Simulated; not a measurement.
# A bilayer of two NiO₂ sheets: two sheets slid over each other

Method: DFT PBE+D3(BJ), scalar-relativistic, plane waves, PAW.

## (1) The structure to begin with

It takes space group C2/m (No. 12, monoclinic). The conventional cell has a = 4.875 Å, b = 2.814 Å, c = 4.802 Å, α = 90.00°, β = 109.55°, γ = 90.00°. Ni (site symmetry 2/m) has 6 O at 1.92 to 1.95 Å as nearest neighbours. O (site symmetry m) has 3 Ni at 1.92 to 1.95 Å as nearest neighbours.

The atoms stand a little off the sites of a more symmetric structure (R-3m at a tolerance of 0.3 Å), so results at this geometry aren't those of that ideal crystal.

Coordinates:

```cif
data_structure
_symmetry_space_group_name_H-M 'P 1'
_symmetry_Int_Tables_number 1
_cell_length_a 2.8146
_cell_length_b 2.8146
_cell_length_c 4.8023
_cell_angle_alpha 106.851
_cell_angle_beta 106.851
_cell_angle_gamma 59.987
_cell_volume 31.04
loop_
_atom_site_label
_atom_site_type_symbol
_atom_site_fract_x
_atom_site_fract_y
_atom_site_fract_z
_atom_site_occupancy
Ni1 Ni 0.00000 0.00000 0.00000 1
O1 O 0.73800 0.73800 0.23100 1
O2 O 0.26200 0.26200 0.76900 1
```

Source of the structure: the Crystallography Open Database.

## (8) Setting up the map

Atoms count from 1 in the order of the input.

The upper layer of a bilayer is slid over the lower one; relaxed at each slide: nothing; the origin of the map has O4 above O3; the distance between the facing planes is held at 2.55 Å.

- slide of the upper layer along the first cell vector, from O4 above O3: 6 values from 0.000 to 0.833, periodic
- slide of the upper layer along the second cell vector, from O4 above O3: 6 values from 0.000 to 0.833, periodic

Nothing else is relaxed. Points are written as (first, second).

The two vectors of the plane (Å): (2.811, 0.000, 0.000); (-1.406, 2.434, 0.000).

(The set-up runs are not shown.)

## (9) Grid point (0/6, 0/6) of the map's two axes

input.yaml

```yaml
crystal:
  lattice:
    - [2.81117583, 0.0, 0.0]
    - [-1.405587915, 2.4345370124, 0.0]
    - [0.0, 0.0, 21.2823426059]
  atoms:
    - { symbol: O, position: [0.9966340669, 0.9932681338, 0.2114428888] }
    - { symbol: Ni, position: [0.3299656456, 0.6599312913, 0.2558734136] }
    - { symbol: O, position: [0.6632972244, 0.3265944488, 0.3003039384] }
    - { symbol: O, position: [0.6632972244, 0.3265944488, 0.4201215754] }
    - { symbol: Ni, position: [-0.0033711969, -0.0067423937, 0.4645521002] }
    - { symbol: O, position: [0.3299603819, -0.3400792362, 0.508982625] }
basis:
  ecutwfc: 420
kpoints:
  mp_grid: { grid: [12, 12, 1] }
hamiltonian:
  xc: pbe
  dispersion: d3bj
scf:
  occupations: { method: gaussian, width: 0.05 }
output:
  forces: true
  eigenvalues: true
efield:
  axis: 3
  dipole_correction: true
  ramp_width: 0.04
```

Launch:

```bash
dft run input.yaml --threads 1 --pin off --max-ram 3072MiB --backend cpu --events-out ev --progress --plain --runs-dir out
```

What time and memory should one allow on 1 thread of Intel Xeon Platinum 8488C (Sapphire Rapids), shared host?

About 8.2 s, with a peak of 0.43 GiB.
